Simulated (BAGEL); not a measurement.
# HF/6-31G(d) (density fitting with qzvpp-jkfit, spherical functions) run of CH4BF2N (SMILES CNB(F)F)

What is the vertical singlet–triplet gap of CH4BF2N at HF/6-31G* (density fitting with qzvpp-jkfit, spherical functions)? 

The results are computed with BAGEL 1.2.2.

2 further runs of the same task are left out: 2 set aside as unsound or not needed.

## 1. The system as given

The species is CH4BF2N (9 atoms), meant as a singlet with charge 0. SMILES: `CNB(F)F`. The shape is that of a PBE0-D4/def2-TZVP optimisation.

Bond lengths: C1–N2 1.444 Å, N2–B3 1.391 Å, B3–F4 1.332 Å, B3–F5 1.332 Å, C1–H6 1.094 Å, C1–H7 1.089 Å, C1–H8 1.094 Å, N2–H9 1.006 Å. Some angles: C1–N2–B3 126.1°, N2–B3–F4 121.7°, N2–B3–F5 120.9°, F4–B3–F5 117.4°, C1–N2–H9 115.8°, B3–N2–H9 118.0°, N2–C1–H6 111.6°, N2–C1–H7 109.2°, N2–C1–H8 111.6°, H6–C1–H7 108.0°.

## 2. The energy at HF/6-31G(d) (density fitting with qzvpp-jkfit, spherical functions)

File job.json:

```json
{ "bagel": [

{
  "title": "molecule",
  "basis": "6-31gs.json",
  "df_basis": "qzvpp-jkfit",
  "angstrom": true,
  "geometry": [
    { "atom": "C", "xyz": [      -1.124700,      -0.226500,      -0.072300 ] },
    { "atom": "N", "xyz": [       0.129200,       0.271100,       0.443000 ] },
    { "atom": "B", "xyz": [       1.376700,       0.124800,      -0.153600 ] },
    { "atom": "F", "xyz": [       1.528200,      -0.519600,      -1.308900 ] },
    { "atom": "F", "xyz": [       2.470500,       0.628700,       0.416000 ] },
    { "atom": "H", "xyz": [      -1.832000,       0.585600,      -0.263700 ] },
    { "atom": "H", "xyz": [      -0.945400,      -0.745300,      -1.013200 ] },
    { "atom": "H", "xyz": [      -1.592000,      -0.933300,       0.619500 ] },
    { "atom": "H", "xyz": [       0.078000,       0.768300,       1.316100 ] }
  ]
},

{
  "title": "hf",
  "charge": 0
},

{
  "title": "print",
  "file": "orbitals.molden",
  "orbitals": true
}

]}
```

The basis set 6-31G* is read from a file made from the Basis Set Exchange's data (not shown).

The run is started by

```bash
$ BAGEL_NUM_THREADS=1 BAGEL job.json > job.out
```

Log:

```text
* using 1 threads per process

  ===============================================================
  ===============================================================

  *** Geometry ***

  { "atom" : "C", "xyz" : [     -2.125375,     -0.428023,     -0.136627 ] },
  { "atom" : "N", "xyz" : [      0.244153,      0.512305,      0.837149 ] },
  { "atom" : "B", "xyz" : [      2.601586,      0.235838,     -0.290262 ] },
  { "atom" : "F", "xyz" : [      2.887879,     -0.981902,     -2.473463 ] },
  { "atom" : "F", "xyz" : [      4.668568,      1.188071,      0.786126 ] },
  { "atom" : "H", "xyz" : [     -3.461978,      1.106624,     -0.498321 ] },
  { "atom" : "H", "xyz" : [     -1.786547,     -1.408413,     -1.914671 ] },
  { "atom" : "H", "xyz" : [     -3.008444,     -1.763681,      1.170685 ] },
  { "atom" : "H", "xyz" : [      0.147399,      1.451877,      2.487069 ] },

  Number of auxiliary basis functions:      453

  Since a DF basis is specified, we compute 2- and 3-index integrals:
    o Being stored without compression. Storage requirement is 0.022 GB

  Number of basis functions:       78
  Number of electrons      :       40

    * METHOD: MOLECULE                             0.22

  *** RHF ***

  === Nuclear Repulsion ===
   170.9007966291

      * DIIS with orbital gradients will be used.

  === RHF iteration (6-31gs.json) ===
      0       -318.14697657          0.02258578           0.06
      1       -318.31837317          0.01248056           0.05
      2       -318.37460404          0.00138705           0.05
      3       -318.37560127          0.00026269           0.06
      4       -318.37563051          0.00008359           0.05
      5       -318.37563386          0.00001973           0.05
      6       -318.37563415          0.00000707           0.05
      7       -318.37563418          0.00000162           0.06
      8       -318.37563419          0.00000061           0.06
      9       -318.37563419          0.00000022           0.05
     10       -318.37563419          0.00000006           0.05
     11       -318.37563419          0.00000002           0.05
     12       -318.37563419          0.00000001           0.05
    * SCF iteration converged.

    * Permanent dipole moment:
           (    0.975060,    -0.099184,    -0.439651) a.u.

    * METHOD: HF                                   0.88

    * METHOD: PRINT                                0.02

  ===============================================================
```

It took 1.3 s on 1 thread of Arm Neoverse V1, shared host; peak memory 0.1 GiB.

## 3. The triplet at the same level

File hf.json:

```json
{ "bagel" : [

{
  "title" : "molecule",
  "basis" : "6-31gs.json",
  "df_basis" : "qzvpp-jkfit",
  "angstrom" : true,
  "geometry" : [
    { "atom" : "C", "xyz" : [      -1.124700,      -0.226500,      -0.072300 ] },
    { "atom" : "N", "xyz" : [       0.129200,       0.271100,       0.443000 ] },
    { "atom" : "B", "xyz" : [       1.376700,       0.124800,      -0.153600 ] },
    { "atom" : "F", "xyz" : [       1.528200,      -0.519600,      -1.308900 ] },
    { "atom" : "F", "xyz" : [       2.470500,       0.628700,       0.416000 ] },
    { "atom" : "H", "xyz" : [      -1.832000,       0.585600,      -0.263700 ] },
    { "atom" : "H", "xyz" : [      -0.945400,      -0.745300,      -1.013200 ] },
    { "atom" : "H", "xyz" : [      -1.592000,      -0.933300,       0.619500 ] },
    { "atom" : "H", "xyz" : [       0.078000,       0.768300,       1.316100 ] }
  ]
},

{
  "title" : "uhf",
  "nopen" : 2
},

{
  "title" : "print",
  "file" : "orbitals.molden",
  "orbitals" : true
}

]}
```

The basis set 6-31G* is read from a file made from the Basis Set Exchange's data (not shown).

The run is started by

```bash
$ BAGEL_NUM_THREADS=1 BAGEL hf.json > hf.out
```

Log:

```text
* using 1 threads per process

  ===============================================================
  ===============================================================

  *** Geometry ***

  { "atom" : "C", "xyz" : [     -2.125375,     -0.428023,     -0.136627 ] },
  { "atom" : "N", "xyz" : [      0.244153,      0.512305,      0.837149 ] },
  { "atom" : "B", "xyz" : [      2.601586,      0.235838,     -0.290262 ] },
  { "atom" : "F", "xyz" : [      2.887879,     -0.981902,     -2.473463 ] },
  { "atom" : "F", "xyz" : [      4.668568,      1.188071,      0.786126 ] },
  { "atom" : "H", "xyz" : [     -3.461978,      1.106624,     -0.498321 ] },
  { "atom" : "H", "xyz" : [     -1.786547,     -1.408413,     -1.914671 ] },
  { "atom" : "H", "xyz" : [     -3.008444,     -1.763681,      1.170685 ] },
  { "atom" : "H", "xyz" : [      0.147399,      1.451877,      2.487069 ] },

  Number of auxiliary basis functions:      453

  Since a DF basis is specified, we compute 2- and 3-index integrals:
    o Being stored without compression. Storage requirement is 0.022 GB

  Number of basis functions:       78
  Number of electrons      :       40

    * METHOD: MOLECULE                             0.21

  *** Open-shell HF ***

  === Nuclear Repulsion ===
   170.9007966291

      * DIIS with orbital gradients will be used.

  === UHF iteration (6-31gs.json) ===
      0       -317.76055359          0.04328326           0.11
      1       -317.97593491          0.02627400           0.11
      2       -318.04393899          0.01479148           0.11
      3       -318.07263229          0.00294036           0.10
      4       -318.08314303          0.00156260           0.11
      5       -318.08738733          0.00078776           0.10
      6       -318.08883901          0.00035799           0.10
      7       -318.08927185          0.00015487           0.12
      8       -318.08936858          0.00003928           0.12
      9       -318.08937061          0.00001781           0.12
     10       -318.08937142          0.00000428           0.11
     11       -318.08937158          0.00000210           0.10
     12       -318.08937163          0.00000139           0.11
     13       -318.08937165          0.00000076           0.10
     14       -318.08937166          0.00000024           0.10
     15       -318.08937166          0.00000012           0.10
     16       -318.08937166          0.00000007           0.11
     17       -318.08937166          0.00000005           0.11
     18       -318.08937166          0.00000004           0.10
     19       -318.08937166          0.00000003           0.10
     20       -318.08937166          0.00000002           0.10
     21       -318.08937166          0.00000001           0.10
     22       -318.08937166          0.00000001           0.10
    * SCF iteration converged.

    * S^2 (UHF) is 2.0101

    * Permanent dipole moment:
           (    0.777174,     0.793303,     1.157714) a.u.

    * METHOD: UHF                                  2.62

    * METHOD: PRINT                                0.02

  ===============================================================
```

Run time: 3 s. Hardware: 1 thread of Arm Neoverse V1, shared host; peak memory 0.1 GiB.

## 4. What came out

Level: HF/6-31G* (density fitting with qzvpp-jkfit, spherical functions).

| quantity | value |
| --- | --- |
| singlet: total energy | -318.37563 Eh |
| singlet: dipole moment | 2.73 D |
| singlet: HOMO energy | -11.12 eV |
| singlet: LUMO energy | 6.21 eV |
| singlet: HOMO–LUMO gap | 17.34 eV |
| triplet: total energy | -318.08937 Eh |
| triplet: dipole moment | 4.08 D |
| triplet: ⟨S²⟩ | 2.010 |
| vertical energy of the triplet above the singlet | 7.790 eV |

At this shape the triplet lies 7.79 eV (180 kcal/mol) above the singlet.
